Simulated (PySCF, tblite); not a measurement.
# C2H10GeN2: geometry, infrared bands and NMR shifts

What infrared bands and NMR shifts should C2H10GeN2 (`CN[N](C)[GeH3]`) show?

The runs use tblite 0.8.0 and PySCF 2.14.0, with density-fitted response routines of our own; the level of theory stands in each step. All values are computed, except where a source is named. Atoms are numbered from 0 throughout.

**1. Starting geometry**

15 atoms, charge 0, multiplicity 1; geometry from: force field or distance geometry start.

Bonds of the start (Å): C0–N1 1.47, N1–N2 1.40, N2–C3 1.46, N2–Ge4 1.88, C0–H5 1.10, C0–H6 1.12, C0–H7 1.12, N1–H8 1.06, C3–H9 1.12, C3–H10 1.11, C3–H11 1.12, Ge4–H12 1.55, Ge4–H13 1.56, Ge4–H14 1.54.

**2. Geometry optimisation with GFN2-xTB**

Job settings and geometry (Å):

```
{"job": {"kind": "relax", "xc": "GFN2-xTB", "basis": "xTB"}, "charge": 0, "multiplicity": 1}
C      1.887400     0.763700     0.320900
N      0.943100    -0.356600     0.299300
N     -0.359400     0.155300     0.281300
C     -1.284000    -0.723300     0.998800
Ge    -0.912800     0.177300    -1.511600
H      2.915300     0.386300     0.387800
H      1.789400     1.357700    -0.619400
H      1.687200     1.433000     1.198300
H      1.122700    -0.878500     1.208700
H     -1.035200    -0.726700     2.093700
H     -2.331900    -0.367900     0.912700
H     -1.224000    -1.777200     0.626400
H     -2.397200     0.631300    -1.598300
H     -0.031600     1.168300    -2.330700
H     -0.773200    -1.234600    -2.117200
```

Run with:

```console
$ OMP_NUM_THREADS=1 python probes_run.py task.json out
```

The driver reads the jobs from task.json and runs them one after another.

What it wrote:

```text
step      E/eV     max force
  0    -465.13353    2.915
  1    -465.31089    0.586
  2    -465.34683    0.422
  3    -465.36996    0.332
  4    -465.38033    0.284
  5    -465.38896    0.188
  6    -465.39243    0.181
  7    -465.39653    0.176
  8    -465.40029    0.211
  9    -465.40419    0.233
 10    -465.40731    0.174
 11    -465.41070    0.176
 12    -465.41492    0.209
 13    -465.41947    0.195
 14    -465.42349    0.227
 15    -465.42757    0.208
 16    -465.43236    0.281
 17    -465.43745    0.297
 18    -465.44195    0.193
 19    -465.44532    0.153
 20    -465.44799    0.142
 21    -465.45064    0.155
 22    -465.45304    0.123
 23    -465.45477    0.117
 24    -465.45617    0.093
 25    -465.45784    0.150
 26    -465.46001    0.172
 27    -465.46235    0.135
 28    -465.46450    0.139
 29    -465.46672    0.125
 30    -465.46971    0.193
 31    -465.47381    0.214
 32    -465.47792    0.154
 33    -465.48114    0.179
 34    -465.48451    0.191
 35    -465.48792    0.175
 36    -465.48898    0.167
 37    -465.49280    0.156
 38    -465.49506    0.138
 39    -465.50069    0.137
 40    -465.50564    0.182
 41    -465.51109    0.151
 42    -465.51137    0.303
 43    -465.51636    0.156
 44    -465.51875    0.143
 45    -465.52443    0.137
 46    -465.52897    0.147
 47    -465.53378    0.156
 48    -465.53767    0.167
 49    -465.54090    0.163
 50    -465.54530    0.212
 51    -465.55003    0.241
 52    -465.55585    0.159
 53    -465.55783    0.140
 54    -465.56346    0.179
 55    -465.56714    0.157
 56    -465.57096    0.214
 57    -465.57457    0.233
 58    -465.57880    0.205
 59    -465.58223    0.154
 60    -465.58451    0.168
 61    -465.58591    0.103
 62    -465.58689    0.086
 63    -465.58792    0.079
 64    -465.58912    0.091
 65    -465.59030    0.100
 66    -465.59136    0.081
 67    -465.59216    0.072
 68    -465.59273    0.062
 69    -465.59317    0.069
 70    -465.59360    0.050
 71    -465.59404    0.055
 72    -465.59452    0.056
 73    -465.59513    0.059
 74    -465.59592    0.087
 75    -465.59695    0.097
 76    -465.59810    0.102
 77    -465.59908    0.081
 78    -465.59979    0.057
 79    -465.60046    0.072
 80    -465.60127    0.091
 81    -465.60213    0.103
 82    -465.60291    0.074
 83    -465.60349    0.073
 84    -465.60402    0.066
 85    -465.60465    0.096
 86    -465.60537    0.086
 87    -465.60585    0.058
 88    -465.60622    0.049
 89    -465.60661    0.060
 90    -465.60705    0.071
 91    -465.60736    0.048
 92    -465.60753    0.042
 93    -465.60765    0.024
 94    -465.60776    0.025
 95    -465.60786    0.023
 96    -465.60795    0.018
 97    -465.60800    0.014
 98    -465.60802    0.012
 99    -465.60805    0.012
100    -465.60807    0.009
```

Relaxation path: (not every step is listed)

| step | energy from step 0 (eV) | largest force (eV/Å) |
| --- | --- | --- |
| 0 | 0.0000 | 2.9145 |
| 1 | -0.1774 | 0.5862 |
| 2 | -0.2133 | 0.4219 |
| 3 | -0.2364 | 0.3319 |
| 4 | -0.2468 | 0.2843 |
| 5 | -0.2554 | 0.1877 |
| 6 | -0.2589 | 0.1815 |
| 7 | -0.2630 | 0.1758 |
| 8 | -0.2668 | 0.2108 |
| 16 | -0.2988 | 0.2810 |
| 24 | -0.3226 | 0.0934 |
| 32 | -0.3444 | 0.1540 |
| 40 | -0.3721 | 0.1824 |
| 48 | -0.4041 | 0.1666 |
| 56 | -0.4374 | 0.2137 |
| 64 | -0.4556 | 0.0907 |
| 72 | -0.4610 | 0.0557 |
| 80 | -0.4677 | 0.0907 |
| 88 | -0.4727 | 0.0485 |
| 95 | -0.4743 | 0.0230 |
| 96 | -0.4744 | 0.0178 |
| 97 | -0.4745 | 0.0141 |
| 98 | -0.4745 | 0.0122 |
| 99 | -0.4745 | 0.0119 |
| 100 | -0.4745 | 0.0092 |

Close pairs (by a distance rule), those that changed most:

| bond | before (Å) | after (Å) | change (Å) |
| --- | --- | --- | --- |
| Ge4–H13 | 1.559 | 1.487 | -0.072 |
| Ge4–H12 | 1.555 | 1.497 | -0.058 |
| N2–Ge4 | 1.876 | 1.825 | -0.051 |
| N1–H8 | 1.064 | 1.023 | -0.041 |
| Ge4–H14 | 1.543 | 1.510 | -0.033 |
| C3–H9 | 1.123 | 1.093 | -0.029 |
| C0–H6 | 1.117 | 1.089 | -0.028 |
| C0–H7 | 1.122 | 1.097 | -0.025 |

The end geometry stands in the next job.

**3. Harmonic vibrations with GFN2-xTB**

Job settings and geometry (Å):

```
{"job": {"kind": "ir", "xc": "GFN2-xTB", "basis": "xTB"}, "charge": 0, "multiplicity": 1}
C      1.776287     0.706534     0.714620
N      1.021335    -0.230094    -0.100781
N     -0.373076     0.037542    -0.090940
C     -1.087337    -0.430171     1.075505
Ge    -1.027062    -0.037359    -1.793485
H      2.836084     0.505556     0.566203
H      1.549728     1.711845     0.363240
H      1.551608     0.647168     1.786615
H      1.198477    -1.183712     0.223181
H     -0.736983     0.085650     1.973662
H     -2.143834    -0.205331     0.938471
H     -0.976828    -1.512699     1.232527
H     -2.423400     0.500554    -1.746470
H     -0.105514     0.826039    -2.578510
H     -1.063897    -1.413532    -2.413096
```

What it wrote:

```text
mode    cm-1     km/mol
  1      88.3      2.62
  2      97.1      0.21
  3     152.1      3.83
  4     177.9      1.21
  5     212.0      2.22
  6     248.9      0.93
  7     323.3     12.93
  8     389.3      5.50
  9     517.1     98.15
 10     569.6    110.58
 11     592.0     42.34
 12     755.9    284.38
 13     808.1    157.66
 14     841.2     98.08
 15     852.2    194.32
 16     944.1      6.41
 17    1058.3      8.55
 18    1093.6      2.05
 19    1115.6     14.53
 20    1133.9      4.97
 21    1154.2      5.11
 22    1208.6      6.99
 23    1387.8      2.35
 24    1406.1      3.60
 25    1410.3      0.60
 26    1472.9      5.00
 27    1482.1      4.13
 28    1490.5      0.31
 29    1502.6      7.81
 30    1901.0    321.02
 31    2015.0    402.12
 32    2109.1    400.05
 33    2861.5     84.80
 34    2901.8     65.45
 35    2952.9     76.47
 36    3007.8     27.10
 37    3017.4     34.16
 38    3024.9     23.54
 39    3223.9     36.44
```

The strongest bands and the atoms that carry them (share of the mass-weighted mode):

| cm⁻¹ | km/mol | atoms |
| --- | --- | --- |
| 517 | 98.2 | H14 52 %, H12 17 %, H13 12 % |
| 570 | 110.6 | H13 38 %, H12 32 %, H14 14 % |
| 756 | 284.4 | H13 44 %, H12 41 %, H14 13 % |
| 808 | 157.7 | H12 44 %, H13 29 %, H14 20 % |
| 852 | 194.3 | H14 33 %, H13 28 %, H8 13 % |
| 1901 | 321.0 | H14 91 % |
| 2015 | 402.1 | H12 82 % |
| 2109 | 400.1 | H13 88 %, H12 10 % |

**4. Shielding tensors: PBE0/pcSseg-1**

Settings changed since step 3:

```diff
@@ -1,2 +1,2 @@
-{"job": {"kind": "ir", "xc": "GFN2-xTB", "basis": "xTB"}, "charge": 0, "multiplicity": 1}
+{"job": {"kind": "nmr", "xc": "PBE0", "basis": "pcSseg-1"}, "charge": 0, "multiplicity": 1}
 C      1.776287     0.706534     0.714620
```

Level: GIAO PBE0/pcSseg-1 NMR shielding, non-relativistic, gas phase.

What it wrote:

```text
coarse grid: 52736 points
cycle   1  E = -2267.8882000330  dE = -3.143e-01  |g| = 8.769e-01  |ddm| = 3.402e+00
cycle   2  E = -2267.8714608904  dE =  1.674e-02  |g| = 8.723e-01  |ddm| = 9.380e-01
cycle   3  E = -2267.9449742767  dE = -7.351e-02  |g| = 1.264e-01  |ddm| = 5.887e-01
cycle   4  E = -2267.9473622269  dE = -2.388e-03  |g| = 5.649e-02  |ddm| = 1.354e-01
cycle   5  E = -2267.9479793460  dE = -6.171e-04  |g| = 8.058e-03  |ddm| = 5.082e-02
cycle   6  E = -2267.9479923358  dE = -1.299e-05  |g| = 1.862e-03  |ddm| = 8.957e-03
cycle   7  E = -2267.9479929269  dE = -5.911e-07  |g| = 8.229e-04  |ddm| = 1.863e-03
final grid: 111160 points
cycle   8  E = -2267.9480062697  dE =  8.177e-08  |g| = 1.145e-03  |ddm| = 1.752e-03
cycle   9  E = -2267.9480059717  dE =  2.980e-07  |g| = 1.686e-03  |ddm| = 1.946e-03
cycle  10  E = -2267.9480065292  dE = -5.575e-07  |g| = 6.048e-05  |ddm| = 1.137e-03
cycle  11  E = -2267.9480065300  dE = -7.744e-10  |g| = 1.625e-05  |ddm| = 7.084e-05
converged SCF energy = -2267.9480065300

GIAO shielding tensors (ppm)
atom      isotropic    diamagn.    paramagn.     s11        s22        s33       span
  0 C      148.676     244.904     -96.228    120.152    140.221    185.655     65.504
  1 N      162.020     317.276    -155.256    106.211    138.121    241.729    135.518
  2 N      195.527     326.018    -130.490    144.406    145.717    296.458    152.052
  3 C      147.642     245.172     -97.531    113.097    144.020    185.808     72.711
  4 Ge    1457.751    2756.120   -1298.368   1329.964   1383.737   1659.553    329.589
  5 H       29.163      28.720       0.444     24.981     26.542     35.967     10.986
  6 H       29.267      29.929      -0.662     25.114     28.077     34.609      9.495
  7 H       28.570      30.077      -1.507     23.542     27.318     34.849     11.307
  8 H       30.278      34.027      -3.750     22.132     31.262     37.439     15.307
  9 H       28.236      30.485      -2.249     23.121     26.796     34.791     11.669
 10 H       29.013      30.248      -1.234     23.969     27.462     35.609     11.640
 11 H       29.555      30.393      -0.838     25.042     27.439     36.184     11.141
 12 H       27.438      29.565      -2.127     20.512     22.982     38.821     18.309
 13 H       27.452      29.579      -2.127     20.283     23.808     38.266     17.983
 14 H       27.184      29.163      -1.978     20.617     22.641     38.295     17.678
```

Run time: 19 s. Hardware: 1 thread of Arm Neoverse V2, shared host; peak memory 0.71 GiB.

The references, computed at this level on geometries of the same kind, shield at (ppm): ¹H TMS 31.72, ¹³C TMS 186.9, ¹⁵N NH3 267.7, ⁷³Ge GeMe4 1331. Their shielding less the atom's gives the shift. The references are single molecules in the gas phase, so shifts against H2O, NH3, PH3, H3PO4 or CFCl3 are not on the usual liquid scales and can be off by tens of ppm. Atoms listed in one row are averaged.

| atoms | environment | σ (ppm) | δ (ppm) |
| --- | --- | --- | --- |
| C3 | methyl carbon bonded to N | 147.6 | 39.3 |
| C0 | methyl carbon bonded to N | 148.7 | 38.2 |
| H12, H13, H14 | hydrogen on a germanium bonded to N | 27.36 | 4.36 |
| H9, H10, H11 | hydrogen on a methyl carbon bonded to N | 28.93 | 2.78 |
| H5, H6, H7 | hydrogen on a methyl carbon bonded to N | 29.00 | 2.72 |
| H8 | hydrogen on a nitrogen bonded to C, N | 30.28 | 1.44 |
| N1 | nitrogen bonded to C, N, H | 162.0 | 105.7 |
| N2 | nitrogen bonded to C, Ge, N | 195.5 | 72.2 |
| Ge4 | germanium bonded to N, 3 H | 1458 | -127 |

The run also stored atomic charges by several schemes (e):

| atoms | Mulliken | IAO | Hirshfeld | ESP fit |
| --- | --- | --- | --- | --- |
| C0 | -0.09 | -0.31 | -0.08 | -0.17 |
| N1 | -0.33 | -0.32 | -0.12 | -0.51 |
| N2 | -0.72 | -0.40 | -0.14 | -0.10 |
| C3 | -0.05 | -0.31 | -0.08 | -0.29 |
| Ge4 | 0.51 | 0.63 | 0.33 | 0.25 |

Mayer bond orders: C0–N1 0.97, N1–N2 0.97, N2–C3 0.94, N2–Ge4 0.81.

**5. Results**

| quantity | value |
| --- | --- |
| strongest single infrared mode (GFN2-xTB) | 2015 cm⁻¹, 402 km/mol |
| zero-point energy (GFN2-xTB) | 73.6 kcal/mol |
| ¹³C shifts against TMS (PBE0/pcSseg-1) | 39.3, 38.2 ppm |
| ¹H shifts against TMS (PBE0/pcSseg-1, means over atoms taken as alike) | 4.36, 2.78, 2.72, 1.44 ppm |
| ¹⁵N shifts against NH3 (PBE0/pcSseg-1) | 105.7, 72.2 ppm |
| ⁷³Ge shifts against GeMe4 (PBE0/pcSseg-1) | -127 ppm |

Relaxing lowered the energy by 0.475 eV in 100 steps; the close pair that moved most is Ge4–H13, from 1.559 to 1.487 Å. No mode is imaginary among the 39: a minimum at this level. The strongest single mode, at 2015 cm⁻¹, moves mainly H12. GFN2-xTB is a fitted tight-binding method: band positions and strengths are rough. Its intensities can rank the bands wrongly. At PBE0/pcSseg-1: Shielding is most anisotropic at Ge4 (span 330 ppm, paramagnetic term -1298 ppm). Spin-orbit coupling is left out, which matters for shieldings and couplings at and beside the heavy atoms.
